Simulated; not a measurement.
**BAs (element-swapped structure): how the settings move a single-point run**

How sensitive is a single-point run of BAs (element-swapped structure) to its settings? A reference run comes first, then four runs with altered input.

Program: an electronic-structure code. Level of theory: reference: DFT PBE, plane waves, PAW, scalar-relativistic, no spin polarisation. These are calculated values, not measurements.

## 1. The system as given

The structure is cubic, space group F-43m (No. 216). Conventional cell: a = 4.896 Å, b = 4.896 Å, c = 4.896 Å, α = 90.00°, β = 90.00°, γ = 90.00°. As (site symmetry -43m) has 4 B at 2.12 Å as nearest neighbours. B (site symmetry -43m) is surrounded by 4 As at 2.12 Å.

As a file:

```
CELL_PARAMETERS angstrom
0.00000 2.44793 2.44793
2.44793 0.00000 2.44793
2.44793 2.44793 0.00000
ATOMIC_POSITIONS crystal
As 0.25000 0.25000 0.25000
B 0.00000 0.00000 0.00000
```

## 2. Reference

input.yaml reads:

```yaml
crystal:
  lattice:
    - [0.0, 2.447927, 2.447927]
    - [2.447927, 0.0, 2.447927]
    - [2.447927, 2.447927, 0.0]
  atoms:
    - { symbol: As, position: [0.25, 0.25, 0.25] }
    - { symbol: B, position: [0.0, 0.0, 0.0] }
  symmetry: { tolerance: 0.0003 }
kpoints:
  mp_grid: { grid: [6, 6, 6], shift: [0, 0, 0] }
magnetization:
  spin_polarized: false
scf:
  occupations: { method: fermi_dirac }
hamiltonian:
  pseudopotentials: { kind: paw }
  xc: pbe
basis:
  ecutwfc: 420
output:
  forces: true
  stress: true
  eigenvalues: true
```

Launch:

```
$ dft run input.yaml --threads 1 --pin off --max-ram 2560MiB --backend cpu --events-out ev --progress --plain --runs-dir out
```

## 3. Variant: scf.algorithm direct_min, xc rpbe, ecutwfc 14.7 Ry

input.yaml, as its differences from that of step 2:

```diff
@@ -15,7 +15,8 @@
   occupations: { method: fermi_dirac }
+  algorithm: direct_min
 hamiltonian:
   pseudopotentials: { kind: paw }
-  xc: pbe
+  xc: rpbe
 basis:
-  ecutwfc: 420
+  ecutwfc: "14.7 Ry"
 output:
```

## 4. Changed: xc rpbe

input.yaml, as its differences from that of step 2:

```diff
@@ -17,3 +17,3 @@
   pseudopotentials: { kind: paw }
-  xc: pbe
+  xc: rpbe
 basis:
@@ -24 +24,5 @@
   eigenvalues: true
+  write_density: true
+  write_potential: true
+  elf: true
+  volumetric_format: npy
```

## 5. Variant: pseudopotentials.kind nc, pseudopotentials.accuracy standard, accuracy low

input.yaml, as its differences from that of step 2:

```diff
@@ -16,3 +16,3 @@
 hamiltonian:
-  pseudopotentials: { kind: paw }
+  pseudopotentials: { kind: nc, accuracy: standard }
   xc: pbe
@@ -24 +24,6 @@
   eigenvalues: true
+  write_density: true
+  write_potential: true
+  elf: true
+  volumetric_format: npy
+accuracy: low
```

## 6. A run with other settings

input.yaml, as its differences from that of step 2:

```diff
@@ -12,5 +12,6 @@
 magnetization:
-  spin_polarized: false
+  spin_polarize: false
 scf:
   occupations: { method: fermi_dirac }
+  max_iter: 100
 hamiltonian:
```

(Steps that only read results are left out.)

Before running it: what results should come out? Wanted: for each run, ending; energy change; pressure; gap; force.

As calculated:

```csv
run,ending,energy change,pressure (GPa),gap (eV),force (eV/Å),cycles,time
reference,converged,-,-6.3,1.34,0.00,6,0.67 s
"1: scf.algorithm direct_min, xc rpbe, ecutwfc 14.7 Ry",converged,not comparable,-1.1,1.40,0.00,5,0.77 s
2: xc rpbe,converged,not comparable,-3.9,1.38,0.00,6,0.92 s
"3: pseudopotentials.kind nc, pseudopotentials.accuracy standard, accuracy low",converged,not comparable,12.7,1.88,0.00,9,0.93 s
"4: spin_polarize false, spin_polarized left out",refused,-,-,-,-,-,0.01 s
```

Times don't compare one to one where runs were asked for different outputs or read a saved state (see the inputs); cycles may leave out searches for a lower state.

Residual by cycle in the longest SCF loop of each run; runs are numbered as in the table. The quantity is the density residual dr2, in eV.

```csv
cycle,reference,run 1,run 2,run 3
1,2.9e-5,0.0437,5.2e-4,56
2,2.4e-5,0.0729,1.8e-4,9.06
3,3.7e-6,0.0135,3.4e-5,1.64
4,6.4e-7,7.4e-6,1.5e-6,0.0209
5,8.3e-8,1.6e-8,1.1e-7,9.6e-4
6,6.0e-10,-,3.1e-9,8.6e-6
7,-,-,-,9.1e-7
8,-,-,-,3.1e-7
9,-,-,-,1.3e-8
```

**Reading.** Runs 1 and 3 ran under the cutoff that the potentials recommend, as the log warns, so basis error is mixed into their values, and swamps them where the cutoff is far short. 1 of the 4 altered inputs did not end normally.

The reference has limits of its own: the structure is made up and not relaxed.

Cost: 4 of the runs behind this (inputs of 2 atoms) took 0.67 to 0.93 s of wall time each, on one thread of Arm Neoverse V2. The hosts were shared with other jobs. The program was a development build.
